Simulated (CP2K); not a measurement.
# CH7BSi2 (SMILES CB1[SiH2][SiH2]1) at revPBE-D3(BJ)/TZV2P-MOLOPT-PBE-GTH (core potential)

Aim: the energy change on altering one bond length of CH7BSi2 at revPBE-D3(BJ)/TZV2P-MOLOPT-PBE-GTH (core potential), from 2 runs. 

Program for the calculation: CP2K 2026.2.

### 1 The structure to begin with

CH7BSi2 has 11 atoms, charge 0, and is taken as a singlet. As SMILES, `CB1[SiH2][SiH2]1`. The coordinates come from a PBE0-D4/def2-TZVP relaxation.

Bond lengths: C1–B2 1.566 Å, B2–Si3 1.907 Å, B2–Si4 1.907 Å, C1–H5 1.092 Å, C1–H6 1.099 Å, C1–H7 1.092 Å, Si3–H8 1.482 Å, Si3–H9 1.489 Å, Si4–H10 1.489 Å, Si4–H11 1.482 Å. Some angles: C1–B2–Si3 130.2°, C1–B2–Si4 130.2°, Si3–B2–Si4 83.2°, B2–C1–H5 114.1°, B2–C1–H6 106.3°, B2–C1–H7 114.1°, B2–Si3–H8 124.3°, B2–Si3–H9 125.0°, B2–Si4–H10 124.9°, B2–Si4–H11 124.3°. A long bond or contact: Si3–Si4 2.531 Å.

### 2 The energy at revPBE-D3(BJ)/TZV2P-MOLOPT-PBE-GTH (core potential)

The input, calc.inp:

```
&GLOBAL
  PROJECT_NAME calc
  RUN_TYPE ENERGY
  PRINT_LEVEL MEDIUM
&END GLOBAL

&FORCE_EVAL
  METHOD QUICKSTEP
  &DFT
    BASIS_SET_FILE_NAME BASIS_MOLOPT_UZH
    POTENTIAL_FILE_NAME POTENTIAL_UZH
    CHARGE 0
    MULTIPLICITY 1
    # Quickstep
    &QS
      METHOD GPW
      EPS_DEFAULT 1.0E-10
    &END QS
    # real-space grids
    &MGRID
      CUTOFF 400
      REL_CUTOFF 50
      NGRIDS 4
    &END MGRID
    # isolated system
    &POISSON
      PERIODIC NONE
      POISSON_SOLVER MULTIPOLE
    &END POISSON
    &SCF
      SCF_GUESS ATOMIC
      EPS_SCF 1.0E-06
      MAX_SCF 80
      ADDED_MOS 3
      &DIAGONALIZATION
        ALGORITHM STANDARD
      &END DIAGONALIZATION
      &MIXING
        METHOD PULAY_MIXING
        ALPHA 0.3
        NBUFFER 4
      &END MIXING
    &END SCF
    # exchange and correlation
    &XC
      &XC_FUNCTIONAL
        &PBE
          PARAMETRIZATION REVPBE
        &END PBE
      &END XC_FUNCTIONAL
      &VDW_POTENTIAL
        POTENTIAL_TYPE PAIR_POTENTIAL
        &PAIR_POTENTIAL
          TYPE DFTD3(BJ)
          PARAMETER_FILE_NAME dftd3.dat
          REFERENCE_FUNCTIONAL revPBE
          R_CUTOFF 15
        &END PAIR_POTENTIAL
      &END VDW_POTENTIAL
    &END XC
    &PRINT
      &MOMENTS
        PERIODIC F
        REFERENCE COM
        MAX_MOMENT 1
      &END MOMENTS
      &MO ON
        ENERGIES T
        OCCUPATION_NUMBERS T
        NDIGITS 6
        &EACH
          QS_SCF 0
        &END EACH
        ADD_LAST NUMERIC
      &END MO
      &HIRSHFELD OFF
      &END HIRSHFELD
    &END PRINT
  &END DFT
  # atoms, cell and kinds
  &SUBSYS
    &CELL
      ABC [angstrom] 9.5 11.8 11.8
      PERIODIC NONE
    &END CELL
    &COORD
      C     -0.263900     1.793500     0.099500
      B     -0.450600     0.243000    -0.016600
      Si     0.018800    -1.148600     1.199400
      Si     0.210300    -0.982900    -1.318800
      H      0.165600     2.121800     1.048800
      H     -1.271300     2.229100     0.051100
      H      0.301000     2.238000    -0.723000
      H     -0.479200    -2.541300     1.107000
      H      0.876900    -0.975400     2.403900
      H      1.239000    -0.662800    -2.346600
      H     -0.281200    -2.371200    -1.484200
    &END COORD
    &TOPOLOGY
      &CENTER_COORDINATES
      &END CENTER_COORDINATES
    &END TOPOLOGY
    &KIND C
      BASIS_SET TZV2P-MOLOPT-PBE-GTH-q4
      POTENTIAL GTH-PBE-q4
    &END KIND
    &KIND B
      BASIS_SET TZV2P-MOLOPT-PBE-GTH-q3
      POTENTIAL GTH-PBE-q3
    &END KIND
    &KIND Si
      BASIS_SET TZV2P-MOLOPT-PBE-GTH-q4
      POTENTIAL GTH-PBE-q4
    &END KIND
    &KIND H
      BASIS_SET TZV2P-MOLOPT-PBE-GTH-q1
      POTENTIAL GTH-PBE-q1
    &END KIND
  &END SUBSYS
&END FORCE_EVAL
```

Run with:

```
OMP_NUM_THREADS=1 cp2k.psmp calc.inp > calc.out
```

Standard output:

```text
CP2K| version string:                                       CP2K version 2026.2
[...]
 GLOBAL| Method name                                                        CP2K
[...]
 GLOBAL| Run type                                                         ENERGY
[...]
 DFT| Spin restricted Kohn-Sham (RKS) calculation                            RKS
 DFT| Multiplicity                                                             1
[...]
 DFT| Charge                                                                   0
[...]
 FUNCTIONAL| PBE:
[...]
 QS| Method:                                                                 GPW
[...]
 QS| Density cutoff [a.u.]:                                                200.0
[...]
 QS| Relative density cutoff [a.u.]:                                        25.0
[...]
                             - Atoms:                                         11
[...]
                             - Spherical basis functions:                    214
[...]
 Number of electrons:                                                         22
[...]
     1 NoMix/Diag. 0.30E+00    2.9     0.92956336       -19.9295173900 -1.99E+01
[...]
    24 Pulay/Diag. 0.30E+00    3.5     0.00000036       -20.4882603483 -2.76E-07
  *** SCF run converged in    24 steps ***
[...]
  Overlap energy of the core charge distribution:               0.00000107724973
  Self energy of the core charge distribution:                -49.74703611073763
  Core Hamiltonian energy:                                     13.94635476925740
  Hartree energy:                                              23.00029520097874
  Exchange-correlation energy:                                 -7.66642349594725
  Dispersion energy:                                           -0.02145178908334
  Total energy:                                               -20.48826034828235
[...]
                     Mulliken Population Analysis
 #  Atom  Element  Kind  Atomic population                           Net charge
       1     C        1          4.019970                             -0.019970
       2     B        2          3.296426                             -0.296426
       3     Si       3          3.664073                              0.335927
       4     Si       3          3.664077                              0.335923
       5     H        4          1.021983                             -0.021983
       6     H        4          1.012732                             -0.012732
       7     H        4          1.022047                             -0.022047
       8     H        4          1.073075                             -0.073075
       9     H        4          1.076288                             -0.076288
      10     H        4          1.076185                             -0.076185
      11     H        4          1.073144                             -0.073144
 # Total charge                             22.000000                  0.000000
[...]
 ENERGY| Total FORCE_EVAL ( QS ) energy [hartree]            -20.488260348282346
[...]
```

Wall time 88 s (1 thread of Arm Neoverse N1, shared host); peak memory 1.4 GiB.

### 3 The distorted shape

The input, run.inp:

```
&global
 project run
 run_type ENERGY
 print_level MEDIUM
&end global

&force_eval
 method QS
 &dft
  basis_set_file_name BASIS_MOLOPT_UZH
  potential_file_name POTENTIAL_UZH
  &qs
   method GPW
   eps_default 1.0E-10
  &end qs
  &mgrid
   cutoff 400
   rel_cutoff 50
   ngrids 4
  &end mgrid
  ! cluster boundary conditions
  &poisson
   periodic NONE
   poisson_solver MULTIPOLE
  &end poisson
  ! SCF settings
  &scf
   scf_guess ATOMIC
   eps_scf 1.0E-06
   max_scf 150
   added_mos 10
   &diagonalization
    algorithm STANDARD
   &end diagonalization
   &mixing
    method BROYDEN_MIXING
    alpha 0.3
    nbuffer 8
   &end mixing
  &end scf
  ! functional
  &xc
   &xc_functional
    &pbe
     parametrization REVPBE
    &end pbe
   &end xc_functional
   &vdw_potential
    potential_type PAIR_POTENTIAL
    &pair_potential
     type DFTD3(BJ)
     parameter_file_name dftd3.dat
     reference_functional revPBE
     r_cutoff 15
    &end pair_potential
   &end vdw_potential
  &end xc
  &print
   &moments
    periodic F
    reference COM
    max_moment 1
   &end moments
   &mo ON
    energies T
    occupation_numbers T
    ndigits 6
    &each
     qs_scf 0
    &end each
    add_last NUMERIC
   &end mo
   &hirshfeld OFF
   &end hirshfeld
  &end print
 &end dft
 &subsys
  ! vacuum box
  &cell
   abc 9.8 11.8 12.7
   periodic NONE
  &end cell
  &coord
   SCALED T
   C    0.45817000   0.66484322   0.46764236
   B    0.43911898   0.53344492   0.45850063
   Si   0.48701694   0.41551271   0.55424866
   Si   0.50655776   0.42955508   0.35596520
   H    0.50199653   0.69266525   0.54239039
   H    0.35537408   0.70175847   0.46383134
   H    0.51581286   0.70251271   0.40287858
   H    0.43620061   0.29748729   0.54697307
   H    0.64462592   0.44193288   0.72496394
   H    0.61152714   0.45668220   0.27503606
   H    0.45640469   0.31190254   0.34294157
  &end coord
  &kind C
   basis_set TZV2P-MOLOPT-PBE-GTH-q4
   potential GTH-PBE-q4
  &end kind
  &kind B
   basis_set TZV2P-MOLOPT-PBE-GTH-q3
   potential GTH-PBE-q3
  &end kind
  &kind Si
   basis_set TZV2P-MOLOPT-PBE-GTH-q4
   potential GTH-PBE-q4
  &end kind
  &kind H
   basis_set TZV2P-MOLOPT-PBE-GTH-q1
   potential GTH-PBE-q1
  &end kind
 &end subsys
&end force_eval
```

Run with:

```
OMP_NUM_THREADS=1 cp2k.psmp -i run.inp > run.out 2>&1
```

Standard output (excerpt; [...] marks lines left out):

```text
CP2K| version string:                                       CP2K version 2026.2
[...]
 GLOBAL| Method name                                                        CP2K
[...]
 GLOBAL| Run type                                                         ENERGY
[...]
 DFT| Spin restricted Kohn-Sham (RKS) calculation                            RKS
 DFT| Multiplicity                                                             1
[...]
 DFT| Charge                                                                   0
[...]
 FUNCTIONAL| PBE:
[...]
 QS| Method:                                                                 GPW
[...]
 QS| Density cutoff [a.u.]:                                                200.0
[...]
 QS| Relative density cutoff [a.u.]:                                        25.0
[...]
                             - Atoms:                                         11
[...]
                             - Spherical basis functions:                    214
[...]
 Number of electrons:                                                         22
[...]
     1 NoMix/Diag. 0.30E+00    3.2     0.91947674       -19.8576001771 -1.99E+01
[...]
    26 Broy./Diag. 0.30E+00    4.9     0.00000082       -20.3865314960  1.01E-07
  *** SCF run converged in    26 steps ***
[...]
  Overlap energy of the core charge distribution:               0.00000106883812
  Self energy of the core charge distribution:                -49.74703611073763
  Core Hamiltonian energy:                                     13.71362415162325
  Hartree energy:                                              23.20058451290748
  Exchange-correlation energy:                                 -7.53098130285887
  Dispersion energy:                                           -0.02272381573503
  Total energy:                                               -20.38653149596269
[...]
                     Mulliken Population Analysis
 #  Atom  Element  Kind  Atomic population                           Net charge
       1     C        1          4.012724                             -0.012724
       2     B        2          3.293130                             -0.293130
       3     Si       3          3.683930                              0.316070
[...]
 ENERGY| Total FORCE_EVAL ( QS ) energy [hartree]            -20.386531495962686
[...]
```

It took 2 min on 1 thread of Arm Neoverse N1, shared host; peak memory 2 GiB.

### 4 Results

At revPBE-D3(BJ)/TZV2P-MOLOPT-PBE-GTH (core potential):

| quantity | value |
| --- | --- |
| first shape: total energy | -20.48826 Eh |
| first shape: dipole moment | 0.31 D |
| first shape: HOMO energy | -5.58 eV |
| first shape: LUMO energy | -2.29 eV |
| first shape: HOMO–LUMO gap | 3.29 eV |
| first shape: dispersion energy | -56.32 kJ/mol |
| distorted shape: total energy | -20.38653 Eh |
| distorted shape: dipole moment | 2.30 D |
| distorted shape: HOMO energy | -5.82 eV |
| distorted shape: LUMO energy | -3.72 eV |
| distorted shape: HOMO–LUMO gap | 2.10 eV |
| distorted shape: dispersion energy | -59.66 kJ/mol |
| energy change with the Si3–H9 bond stretched from 1.489 to 2.680 Å | 2.768 eV |

In words: One bond (distorted shape) is far stretched, which a spin-restricted single reference describes badly; a broken-symmetry solution may lie lower. With the Si3–H9 bond stretched from 1.489 to 2.680 Å the energy rises by 2.77 eV (64 kcal/mol). The first shape isn't relaxed at this level, so the change isn't measured from a minimum. A restricted reference can't describe the breaking bond well at this length.
